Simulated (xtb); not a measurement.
# Two attempts at C4H12MoS4 (Mo(SMe)4)

Aim: a single-point energy of C4H12MoS4 (Mo(SMe)4) at GFN2-xTB.

Program for the calculation: xtb 6.7.1.

3 further runs of the same task are left out: 2 that didn't finish, 1 set aside as unsound or not needed.

**1. The structure to begin with**

C4H12MoS4: 21 atoms, total charge 0, spin state triplet. As SMILES, `C[S][Mo]([S]C)([S]C)[S]C`. The shape comes from GFN2-xTB, which is rough for such elements, and wasn't checked as a minimum. This is one conformer, not always the lowest.

Some bond lengths: Mo1–S2 2.324 Å, S2–C3 1.821 Å, Mo1–S7 2.323 Å, S7–C8 1.821 Å, Mo1–S12 2.325 Å, S12–C13 1.821 Å, Mo1–S17 2.325 Å, S17–C18 1.821 Å, C3–H4 1.093 Å, C3–H5 1.087 Å, C3–H6 1.089 Å, C8–H9 1.090 Å, C8–H10 1.087 Å, C8–H11 1.092 Å, C13–H14 1.089 Å, C13–H15 1.087 Å. Some angles: Mo1–S2–C3 98.8°, S2–Mo1–S7 107.1°, S2–Mo1–S12 106.3°, S2–Mo1–S17 115.4°, S7–Mo1–S12 114.9°, S7–Mo1–S17 106.6°, S12–Mo1–S17 106.8°, Mo1–S7–C8 98.5°, Mo1–S12–C13 97.9°, Mo1–S17–C18 98.4°.

**2. The input as first written**

input.inp

```
$scc
   maxiterations=8
$end
```

struc.xyz

```xyz
21
Mo(SMe)4
Mo     0.00764    -0.00458    -0.00589
S      0.13525    -0.01542     2.31435
C      1.03769    -1.58105     2.53609
H      0.61821    -2.33227     1.86277
H      0.91723    -1.89341     3.57038
H      2.09002    -1.40709     2.31435
S      2.18736    -0.00186    -0.80905
C      1.81873     0.12681    -2.58771
H      1.45056    -0.83785    -2.93577
H      2.74091     0.38551    -3.10175
H      1.06997     0.90723    -2.74056
S     -1.24946     1.86431    -0.58327
C     -0.19425     3.12715     0.19662
H     -0.42149     3.15560     1.26133
H     -0.42068     4.08512    -0.26406
H      0.85410     2.86507     0.03205
S     -1.04800    -1.84570    -0.95495
C     -2.66725    -1.67170    -0.14094
H     -2.51213    -1.39216     0.90417
H     -3.17843    -2.62903    -0.20313
H     -3.23597    -0.90467    -0.66504
```

Command:

```bash
xtb struc.xyz --uhf 2 --input input.inp --gfn2 > xtb.out 2> xtb.err
```

The program printed:

```text
* xtb version 6.7.1
   ID    Z sym.   atoms
    1   42 Mo     1
    2   16 S      2, 7, 12, 17
    3    6 C      3, 8, 13, 18
    4    1 H      4-6, 9-11, 14-16, 19-21

           -------------------------------------------------
          |                Calculation Setup                |
           -------------------------------------------------

          program call               : xtb struc.xyz --uhf 2 --input input.inp --gfn2
          coordinate file            : struc.xyz
          omp threads                :                     1

           -------------------------------------------------
          |                 G F N 2 - x T B                 |
           -------------------------------------------------

[... 2 lines left out ...]
        zeta-weighting                 0.500000
[... 34 lines left out ...]
          :  -> SCF convergence          0.1000000E-05 Eh   :
          :  -> wf. convergence          0.1000000E-03 e    :
[... 12 lines left out ...]
   *** convergence criteria cannot be satisfied within 8 iterations ***
[... 16 lines left out ...]
 transition dipole moment (au) for excitation:          29          30
     X       Y       Z
  -0.0790  -0.1627   0.1211  total (au/Debye):    0.218   0.553
 dE (eV)             :    0.586
 oscillator strength :  0.96132E-03

 SCC (total)                   0 d,  0 h,  0 min,  0.183 sec
 SCC setup                      ...        0 min,  0.000 sec (  0.134%)
 Dispersion                     ...        0 min,  0.000 sec (  0.116%)
 classical contributions        ...        0 min,  0.000 sec (  0.035%)
 integral evaluation            ...        0 min,  0.020 sec ( 11.142%)
 iterations                     ...        0 min,  0.071 sec ( 38.742%)
 molecular gradient             ...        0 min,  0.058 sec ( 31.540%)
 printout                       ...        0 min,  0.034 sec ( 18.269%)

########################################################################
[ERROR] Program stopped due to fatal error
-3- Single point calculation terminated
-2- xtb_calculator_singlepoint: Electronic structure method terminated
-1- scf: Self consistent charge iterator did not converge
########################################################################
```

Standard error:

```text
ERROR STOP
Error termination. Backtrace:
abnormal termination of xtb
```

Run time: 0.41 s. Hardware: 1 thread of Intel Xeon at 2.50GHz (Skylake/Cascade Lake), shared host.

**3. Reading the log**

No converged result was reached.

The log says `1- scf: Self consistent charge iterator did not converge`. In place of `xtb struc.xyz --uhf 2 --input input.inp --gfn2 > xtb.out 2> xtb.err` the sound input has `xtb struc.xyz --gfn2 --iterations 40 --parallel 1 | tee out.txt`. 

**4. Try two**

.CHRG

```
0
```

.UHF

```
2
```

struc.xyz is that of step 2.

Command:

```bash
xtb struc.xyz --gfn2 --iterations 40 --parallel 1 | tee out.txt
```

The program printed, shortened:

```text
* xtb version 6.7.1
[...]
          :  # basis functions                  78          :
[...]
          :  # electrons                        58          :
[...]
          :  Hamiltonian                  GFN2-xTB          :
[...]
          :  net charge                          0          :
          :  unpaired electrons                  2          :
[...]
   *** convergence criteria satisfied after 17 iterations ***
[...]
         ::                     SUMMARY                     ::
         :::::::::::::::::::::::::::::::::::::::::::::::::::::
         :: total energy             -29.804788562233 Eh    ::
         :: gradient norm              0.001513459087 Eh/a0 ::
         :: HOMO-LUMO gap              0.860058624163 eV    ::
         ::.................................................::
         :: SCC energy               -30.058374422052 Eh    ::
         :: -> isotropic ES            0.025171784989 Eh    ::
         :: -> anisotropic ES         -0.001719217419 Eh    ::
         :: -> anisotropic XC          0.017787414826 Eh    ::
         :: -> dispersion             -0.024510811284 Eh    ::
         :: repulsion energy           0.253585859819 Eh    ::
         :: add. restraining           0.000000000000 Eh    ::
         :: total charge              -0.000000000469 e     ::
         :::::::::::::::::::::::::::::::::::::::::::::::::::::
[...]
        30        1.0000           -0.3230639              -8.7910 (HOMO)
        31                         -0.2914573              -7.9310 (LUMO)
[...]
molecular dipole:
                 x           y           z       tot (Debye)
 q only:       -0.014       0.009       0.013
   full:       -0.015      -0.001       0.018       0.060
molecular quadrupole (traceless):
[...]
          | TOTAL ENERGY              -29.804788562233 Eh   |
          | GRADIENT NORM               0.001513459087 Eh/α |
          | HOMO-LUMO GAP               0.860058624163 eV   |
           -------------------------------------------------
[...]
```

Standard error:

```text
normal termination of xtb
```

Wall time 0.31 s (1 thread of Intel Xeon at 2.50GHz (Skylake/Cascade Lake), shared host).

**5. Outcome**

Level: GFN2-xTB.

```
                      quantity          value
                  total energy   -29.80479 Eh
                 dipole moment         0.06 D
   HOMO energy (partly filled)       -8.79 eV
                   LUMO energy       -7.93 eV
             dispersion energy  -64.35 kJ/mol
mean polarisability (D4 model)    180.6 bohr³
```

Mulliken charges run from -0.25 on S2 to +0.24 on Mo1.
